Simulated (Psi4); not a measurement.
# F3OV (SMILES [O]=[V]([F])([F])[F]): B3LYP/def2-SVP

Aim: the vertical ionisation energy of F3OV at B3LYP/def2-SVP, from 2 runs. 

The results are computed with Psi4 1.11.

## Step 1: Starting point

F3OV: 5 atoms, total charge 0, spin state singlet. As SMILES, `[O]=[V]([F])([F])[F]`. Geometry: relaxed at PBE0-D4/def2-TZVP.

Bond lengths: O1–V2 1.541 Å, V2–F3 1.712 Å, V2–F4 1.712 Å, V2–F5 1.712 Å. Angles: O1–V2–F3 108.5°, O1–V2–F4 108.5°, O1–V2–F5 108.5°, F3–V2–F4 110.4°, F3–V2–F5 110.4°, F4–V2–F5 110.4°.

## Step 2: Energy and gradient at B3LYP/def2-SVP

File input.json:

```json
{
  "schema_name": "qcschema_input",
  "schema_version": 1,
  "molecule": {
    "schema_name": "qcschema_molecule",
    "schema_version": 2,
    "symbols": ["O", "V", "F", "F", "F"],
    "geometry": [1.08621458, -1.65672289, 2.19321614, 0.03080254, -0.04610932, 0.00907069, -2.62180603, 1.4841909, 1.05219951, -0.69409641, -2.01085757, -2.45664396, 2.29318265, 2.09022607, -0.87607703],
    "molecular_charge": 0,
    "molecular_multiplicity": 1,
    "fix_symmetry": "c1",
    "fix_com": true,
    "fix_orientation": true
  },
  "driver": "gradient",
  "model": {
    "method": "b3lyp",
    "basis": "def2-SVP"
  },
  "keywords": {
    "puream": true,
    "e_convergence": 1e-09,
    "d_convergence": 1e-08,
    "scf_type": "pk",
    "dft_radial_points": 99,
    "dft_spherical_points": 590,
    "scf_properties": ["QUADRUPOLE", "LOWDIN_CHARGES", "WIBERG_LOWDIN_INDICES"]
  }
}
```

On the command line:

```sh
psi4 --qcschema input.json -n 1 --memory 1600MB
```

stdout (excerpt; [...] marks lines left out):

```text
[...]
  Running in c1 symmetry.
[...]
  Nuclear repulsion =  344.146384054209477
[...]
  Multiplicity = 1
[...]
  Nalpha       = 29
  Nbeta        = 29
[...]
   @RKS iter   2: -1305.49489258882932    1.26199e+01   6.29934e-02 DIIS/ADIIS
[...]
   @RKS iter  12: -1318.54911429557092   -1.58070e-09   1.86551e-07 DIIS
[...]
  @RKS Final Energy: -1318.54911429567187
[...]
    Number of basis functions: 87
[...]
  -Total Gradient:
     Atom            X                  Y                   Z
    ------   -----------------  -----------------  -----------------
       1       -0.001876056445     0.002859038609    -0.003875459124
       2        0.002710638587    -0.004132706434     0.005555030959
       3       -0.001723713467     0.001008955973     0.000606646792
       4       -0.000430192148    -0.001236632050    -0.001608426869
       5        0.001499349128     0.001421872812    -0.000661357110
[...]
```

The result, in JSON:

```text
{
 "driver": "gradient",
 "model": {
  "method": "b3lyp",
  "basis": "def2-SVP"
 },
 "success": true,
 "return_result": [-0.0018760564453977613, 0.002859038609318909, -0.003875459123870939, 0.002710638587204682, -0.004132706434367667, 0.005555030958881338, -0.0017237134668829368, 0.0010089559729566516, 0.0006066467922768576, -0.0004301921476474145, -0.001236632050382061, -0.0016084268690337994, 0.001499349128230812, 0.0014218728121542235, -0.000661357110304385],
 "properties": {
  "calcinfo_nbasis": 87,
  "calcinfo_nmo": 87,
  "calcinfo_nalpha": 29,
  "calcinfo_nbeta": 29,
  "calcinfo_natom": 5,
  "nuclear_repulsion_energy": 344.1463840542095,
  "return_energy": -1318.5491142956719,
  "return_gradient": [-0.0018760564453977613, 0.002859038609318909, -0.003875459123870939, 0.002710638587204682, -0.004132706434367667, 0.005555030958881338, -0.0017237134668829368, 0.0010089559729566516, 0.0006066467922768576, -0.0004301921476474145, -0.001236632050382061, -0.0016084268690337994, 0.001499349128230812, 0.0014218728121542235, -0.000661357110304385],
  "scf_one_electron_energy": -2499.916881562835,
  "scf_two_electron_energy": 905.9350972337999,
  "scf_xc_energy": -68.71371402084644,
  "scf_dipole_moment": [-0.041502535144956054, 0.06328979918635802, -0.08600088167870634],
  "scf_total_energy": -1318.5491142956719,
  "scf_total_gradient": [-0.0018760564453977613, 0.002859038609318909, -0.003875459123870939, 0.002710638587204682, -0.004132706434367667, 0.005555030958881338, -0.0017237134668829368, 0.0010089559729566516, 0.0006066467922768576, -0.0004301921476474145, -0.001236632050382061, -0.0016084268690337994, 0.001499349128230812, 0.0014218728121542235, -0.000661357110304385],
  "scf_iterations": 13
 }
}
```

Run time: 13 s. Hardware: 1 thread of Intel Xeon 6975P-C (Granite Rapids), shared host; peak memory 0.83 GiB.

## Step 3: The doublet cation: the energy at UB3LYP/def2-SVP

File input.in:

```
memory 1600 MB

molecule {
  1 2
  O      0.574800    -0.876700     1.160600
  V      0.016300    -0.024400     0.004800
  F     -1.387400     0.785400     0.556800
  F     -0.367300    -1.064100    -1.300000
  F      1.213500     1.106100    -0.463600
  symmetry c1
}

set {
  basis def2-SVP
  reference uks
  puream true
  e_convergence 1e-09
  d_convergence 1e-08
  scf_type pk
  dft_radial_points 99
  dft_spherical_points 590
  maxiter 200
}

energy_value, wavefunction = energy("b3lyp", return_wfn=True)
oeprop(wavefunction, "LOWDIN_CHARGES", "QUADRUPOLE", "WIBERG_LOWDIN_INDICES", title="B3LYP")
print_variables()
```

On the command line:

```sh
psi4 input.in input.out -n 1
```

input.out (excerpt; [...] marks lines left out):

```text
[...]
  Running in c1 symmetry.
[...]
  Nuclear repulsion =  344.146384028911825
[...]
  Multiplicity = 2
[...]
  Nalpha       = 29
  Nbeta        = 28
[...]
   @UKS iter   2: -1304.96426572103405    1.27778e+01   6.75797e-02 DIIS/ADIIS
[...]
   @UKS iter  34: -1318.04198014367330    2.75713e-09   3.77006e-07 DIIS
[...]
```

Wall time 28 s (1 thread of Intel Xeon 6975P-C (Granite Rapids), shared host); peak memory 0.83 GiB.

## Step 4: What came out

At B3LYP/def2-SVP:

| quantity | value |
| --- | --- |
| singlet F3OV: total energy | -1318.54911 Eh |
| singlet F3OV: dipole moment | 0.29 D |
| singlet F3OV: HOMO energy | -11.01 eV |
| singlet F3OV: LUMO energy | -4.33 eV |
| singlet F3OV: HOMO–LUMO gap | 6.68 eV |
| singlet F3OV: largest force on an atom | 0.382 eV/Å |
| doublet cation: total energy | -1318.04198 Eh |
| doublet cation: HOMO energy (highest over α and β) | -18.80 eV |
| doublet cation: LUMO energy (lowest over α and β) | -16.61 eV |
| doublet cation: ⟨S²⟩ | 0.776 |
| vertical ionisation energy (to the doublet cation) | 13.800 eV |

In words: Removing an electron at fixed nuclei costs 13.80 eV (318 kcal/mol). The largest force (singlet F3OV) is 0.38 eV/Å: the shape isn't a stationary point for this species at this level. The negative HOMO energy of the first species, 11.01 eV, lies 2.79 eV below that difference.
